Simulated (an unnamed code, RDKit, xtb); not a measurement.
# Isomers of C5H7N3O, a sample narrowed down, part 2 of 2

Which of a sample of isomers of C5H7N3O is the most stable in the gas at 298.15 K, and what are its properties? The sample is small against all isomers, and the most stable one of this formula need not be in it.

xtb, the unnamed code and PySCF; isolated molecules. The steps go on from the part before.

## 9. The final energy

Single points at CCSD(T)/def2-SVP + MP2/def2-TZVPP - MP2/def2-SVP on the refined geometries decide the order.

c053a, CCSD(T)/def2-SVP:

File input.yaml:

```yaml
crystal:
  periodic: [false, false, false]
  atoms:
    - {symbol: C, position_ang: [-0.369923, -0.642193, 2.622839]}
    - {symbol: C, position_ang: [-0.436918, -0.496323, 1.131859]}
    - {symbol: C, position_ang: [0.145098, -1.604827, 0.349422]}
    - {symbol: C, position_ang: [0.796765, -2.844054, -1.272539]}
    - {symbol: C, position_ang: [-0.320432, -0.711259, -1.982832]}
    - {symbol: "N", position_ang: [0.709218, -2.681792, 0.858620]}
    - {symbol: "N", position_ang: [1.118251, -3.459614, -0.157081]}
    - {symbol: N, position_ang: [0.179008, -1.666145, -1.017776]}
    - {symbol: O, position_ang: [-0.932848, 0.460190, 0.571916]}
    - {symbol: H, position_ang: [0.673802, -0.772295, 2.944684]}
    - {symbol: H, position_ang: [-0.814132, 0.242890, 3.092935]}
    - {symbol: H, position_ang: [-0.900401, -1.553854, 2.935848]}
    - {symbol: H, position_ang: [0.990489, -3.211322, -2.279754]}
    - {symbol: H, position_ang: [-0.117768, -1.097850, -2.989648]}
    - {symbol: H, position_ang: [0.171868, 0.260362, -1.851848]}
    - {symbol: H, position_ang: [-1.399516, -0.562291, -1.852504]}
basis:
  gaussian: {orbitals: def2-SVP}
correlation: {method: ccsd_t, frozen_orbitals: {O: 1, H: 0, C: 1, "N": 1}}
```

Launch:

```bash
$ dft run input.yaml --threads 4 --pin off --max-ram 7830MiB --events-out events.jsonl --progress --plain --runs-dir runs
```

Output, shortened:

```text
Warning: RAYON_NUM_THREADS=4 ignored (pool sized by the plan → 4); use --threads N
Functional definition: HF
  name "HF"
[...]
1653 factors; integrals over basis functions are off by at most 1.5e-3 eV
[...]
mean field -11735.50035191 eV, -431.2716833249 hartree, gradient 1.5e-6 eV, S^2 0.000000; 0 other end points of the search recorded, 0 dependent functions left out
9 core orbitals not correlated: weight in the atoms' cores, before any rotation towards them, 1.000 or more for the frozen orbitals, at most 0.000 for the correlated occupied ones
reference -11735.50035191 eV, -431.2716833249 hartree; 24, 24 occupied and 128, 128 virtual orbitals, 1653 factors
second order -36.31427626 eV of doubles, -0.00000000 eV of singles
cycle   1  -36.18685023 eV  change    1.3e-1 eV  update   1.5e-1
[...]
cycle   9  -37.49509275 eV  change   -4.0e-5 eV  update   5.8e-5
perturbative correction -1.48559310 eV, -0.0545945395 hartree
Total energy: -11774.48103776 eV, -432.7041971077 hartree
```

Run time: 70 s. Hardware: 4 threads of Arm Neoverse V2, shared host; peak memory 1.9 GiB.

## 10. c053a at MP2/def2-TZVPP

input.yaml: that of step 9 with these lines changed.

```diff
@@ -9,3 +9,3 @@
     - {symbol: "N", position_ang: [0.709218, -2.681792, 0.858620]}
-    - {symbol: "N", position_ang: [1.118251, -3.459614, -0.157081]}
+    - {symbol: N, position_ang: [1.118251, -3.459614, -0.157081]}
     - {symbol: N, position_ang: [0.179008, -1.666145, -1.017776]}
@@ -20,3 +20,6 @@
 basis:
-  gaussian: {orbitals: def2-SVP}
-correlation: {method: ccsd_t, frozen_orbitals: {O: 1, H: 0, C: 1, "N": 1}}
+  gaussian:
+    orbitals: def2-TZVPP
+correlation:
+  method: mp2
+  frozen_orbitals: {O: 1, H: 0, C: 1, "N": 1}
```

Launch:

```bash
$ dft run input.yaml --threads 4 --pin off --max-ram 7830MiB --events-out events.jsonl --progress --plain --runs-dir runs
```

Output:

```text
Warning: RAYON_NUM_THREADS=4 ignored (pool sized by the plan → 4); use --threads N
Functional definition: HF
  name "HF"
  exchange = exact_x
  correlation = 0
2316 factors; integrals over basis functions are off by at most 1.1e-3 eV
mean field evaluation 1: about -11742.3210 eV, gradient 4.9e1 eV
mean field evaluation 2: about -11742.8825 eV, gradient 4.9e1 eV
mean field evaluation 4: about -11748.7218 eV, gradient 7.8e0 eV
mean field evaluation 8: about -11748.9127 eV, gradient 7.0e-1 eV
mean field evaluation 16: about -11748.9155 eV, gradient 5.1e-6 eV
mean field -11748.91547916 eV, -431.7646801581 hartree, gradient 5.1e-6 eV, S^2 0.000000; 0 other end points of the search recorded, 0 dependent functions left out
9 core orbitals not correlated: weight in the atoms' cores, before any rotation towards them, 1.000 or more for the frozen orbitals, at most 0.000 for the correlated occupied ones
reference -11748.91547916 eV, -431.7646801581 hartree; 24, 24 occupied and 344, 344 virtual orbitals, 2316 factors
second order -44.56385397 eV of doubles, -0.00000000 eV of singles
Total energy: -11793.47933312 eV, -433.4023715849 hartree
```

Run time: 13 s. Hardware: 4 threads of Arm Neoverse V2, shared host; peak memory 1.6 GiB.

## 11. c378a at CCSD(T)/def2-SVP

File input.yaml:

```yaml
crystal:
  periodic: [false, false, false]
  atoms:
    - symbol: C
      position_ang: [0.534151, -0.693968, 3.392323]
    - symbol: C
      position_ang: [0.355202, 0.376081, 2.363912]
    - symbol: C
      position_ang: [-0.726831, 0.771638, 0.151604]
    - symbol: C
      position_ang: [-1.472575, -0.056438, -0.648170]
    - symbol: C
      position_ang: [-2.113856, 0.189747, -1.965346]
    - symbol: "N"
      position_ang: [-0.412765, -0.003169, 1.228997]
    - symbol: "N"
      position_ang: [-1.566018, -1.272246, -0.015647]
    - symbol: N
      position_ang: [-0.936105, -1.234351, 1.095820]
    - symbol: O
      position_ang: [0.794795, 1.491360, 2.421075]
    - symbol: H
      position_ang: [-0.443065, -1.037092, 3.759953]
    - symbol: H
      position_ang: [1.023683, -1.571937, 2.948024]
    - symbol: H
      position_ang: [1.136341, -0.286777, 4.211752]
    - symbol: H
      position_ang: [-0.394102, 1.801908, 0.072502]
    - symbol: H
      position_ang: [-1.737603, -0.519626, -2.717597]
    - symbol: H
      position_ang: [-3.202995, 0.047003, -1.899232]
    - symbol: H
      position_ang: [-1.917051, 1.210279, -2.318515]
basis:
  gaussian: {orbitals: def2-SVP}
correlation: {method: ccsd_t, frozen_orbitals: {O: 1, H: 0, C: 1, "N": 1}}
```

Launch:

```bash
$ dft run input.yaml --threads 4 --pin off --max-ram 7830MiB --events-out events.jsonl --progress --plain --runs-dir runs
```

Output, shortened:

```text
Warning: RAYON_NUM_THREADS=4 ignored (pool sized by the plan → 4); use --threads N
Functional definition: HF
  name "HF"
[...]
1655 factors; integrals over basis functions are off by at most 1.3e-3 eV
[...]
mean field -11735.23414880 eV, -431.2619005409 hartree, gradient 2.3e-6 eV, S^2 0.000000; 0 other end points of the search recorded, 0 dependent functions left out; unrestricted orbitals would lower it
9 core orbitals not correlated: weight in the atoms' cores, before any rotation towards them, 1.000 or more for the frozen orbitals, at most 0.000 for the correlated occupied ones
reference -11735.23414880 eV, -431.2619005409 hartree; 24, 24 occupied and 128, 128 virtual orbitals, 1655 factors
second order -36.42008626 eV of doubles, -0.00000000 eV of singles
cycle   1  -36.24677187 eV  change    1.7e-1 eV  update   1.6e-1
[...]
cycle  10  -37.57271894 eV  change   -2.7e-5 eV  update   3.2e-5
perturbative correction -1.50572253 eV, -0.0553342822 hartree
Total energy: -11774.31259026 eV, -432.6980067765 hartree
```

Run time: 72 s. Hardware: 4 threads of Arm Neoverse V2, shared host; peak memory 1.9 GiB.

For c378a, c108a, c849a the log finds that unrestricted Hartree-Fock orbitals lie lower, a sign to watch the closed-shell reference there.

## 12. Putting it together

Energies in kcal/mol from c053a; G adds the thermal terms to the CCSD(T)/def2-SVP + MP2/def2-TZVPP - MP2/def2-SVP energy. The columns left of the relaxed level are at the tight-binding geometries.

| label | SMILES | spin | GFN2-xTB | HF/STO-3G | r2SCAN-D4/def2-SVP | PBE0-D3(BJ)/def2-SVP | HF/def2-SVP | MP2/def2-SVP | CCSD(T)/def2-SVP + MP2/def2-TZVPP - MP2/def2-SVP | G | share at equilibrium | T1 |
| --- | --- | --- | --- | --- | --- | --- | --- | --- | --- | --- | --- | --- |
| c053a | CC(=O)c1nncn1C | singlet | 0.0 | 0.0 | 0.0 | 0.0 | 0.0 | 0.0 | 0.0 | 0.0 | 99.4 % | 0.013 |
| c378a | CC(=O)n1cc(C)nn1 | singlet | 6.0 | 0.2 | 3.0 | 3.0 | 6.1 | 3.7 | 3.5 | 3.1 | 0.6 % | 0.013 |
| c108a | Cc1nn(C)nc1C=O | singlet | 11.4 | 7.4 | 6.5 | 6.4 | 9.9 | 5.5 | 8.5 | 7.9 | < 0.1 % | 0.013 |
| c422a | CC(=O)c1cn(C)nn1 | singlet | 12.9 | 7.5 | 10.2 | 10.1 | 12.8 | 10.0 | 10.1 | 10.3 | < 0.1 % | 0.014 |
| c849a | CCn1ncc(C=O)n1 | singlet | 15.6 | 9.8 | 11.0 | 10.4 | 12.8 | 8.7 | 11.1 | 11.9 | < 0.1 % | 0.013 |

Lowest found: c053a, `CC(=O)c1nncn1C`, a singlet. Bond lengths: C1–C2 1.500 Å, C2–C3 1.476 Å, C3–N6 1.318 Å, C4–N7 1.314 Å, N6–N7 1.343 Å, C3–N8 1.369 Å, C4–N8 1.354 Å, C5–N8 1.447 Å, C2–O9 1.214 Å, C1–H10 1.100 Å, C1–H11 1.096 Å, C1–H12 1.100 Å, C4–H13 1.089 Å, C5–H14 1.097 Å, C5–H15 1.097 Å, C5–H16 1.097 Å. Some angles: C1–C2–C3 115.9°, C1–C2–O9 123.6°, C3–C2–O9 120.5°, C2–C3–N6 125.3°, C2–C3–N8 124.9°, N6–C3–N8 109.8°, C3–N6–N7 108.1°, C4–N7–N6 107.2°, N7–C4–N8 111.1°, C3–N8–C4 103.8°.

```xyz
16

C    -0.3699   -0.6422    2.6228
C    -0.4369   -0.4963    1.1319
C     0.1451   -1.6048    0.3494
C     0.7968   -2.8441   -1.2725
C    -0.3204   -0.7113   -1.9828
N     0.7092   -2.6818    0.8586
N     1.1183   -3.4596   -0.1571
N     0.1790   -1.6661   -1.0178
O    -0.9328    0.4602    0.5719
H     0.6738   -0.7723    2.9447
H    -0.8141    0.2429    3.0929
H    -0.9004   -1.5539    2.9358
H     0.9905   -3.2113   -2.2798
H    -0.1178   -1.0978   -2.9896
H     0.1719    0.2604   -1.8518
H    -1.3995   -0.5623   -1.8525
```

## 13. Results

What follows sums up all 2 parts.

| quantity | value |
| --- | --- |
| lowest structure found | CC(=O)c1nncn1C, singlet |
| next finalist | CC(=O)n1cc(C)nn1, singlet, 3.1 kcal/mol higher in G |
| share at equilibrium, among the finalists | 99.4 % |
| funnel | 31 starts, 30 minima at GFN2-xTB, 19 screening runs, 6 relaxed, 5 ranked |

What this shows: The search ends on `CC(=O)c1nncn1C`. The margin of 3.1 kcal/mol over the next finalist is beyond the usual error of the last level; it says nothing of structures that weren't ranked. GFN2-xTB, r2SCAN-D4/def2-SVP, PBE0-D3(BJ)/def2-SVP, HF/def2-SVP and MP2/def2-SVP already put its bonding pattern lowest among the structures in one piece; HF/STO-3G favours the singlet c1nc([C@@H]2CCO2)n[nH]1 (c718a, not a finalist). 7 minima inside the window were never screened. The search is not exhaustive (a finite list of starts, one conformer a finalist), so a lower isomer can't be ruled out. Only 14 drawn patterns were tried, so whole families of isomers are missing, and the result ranks this sample alone.
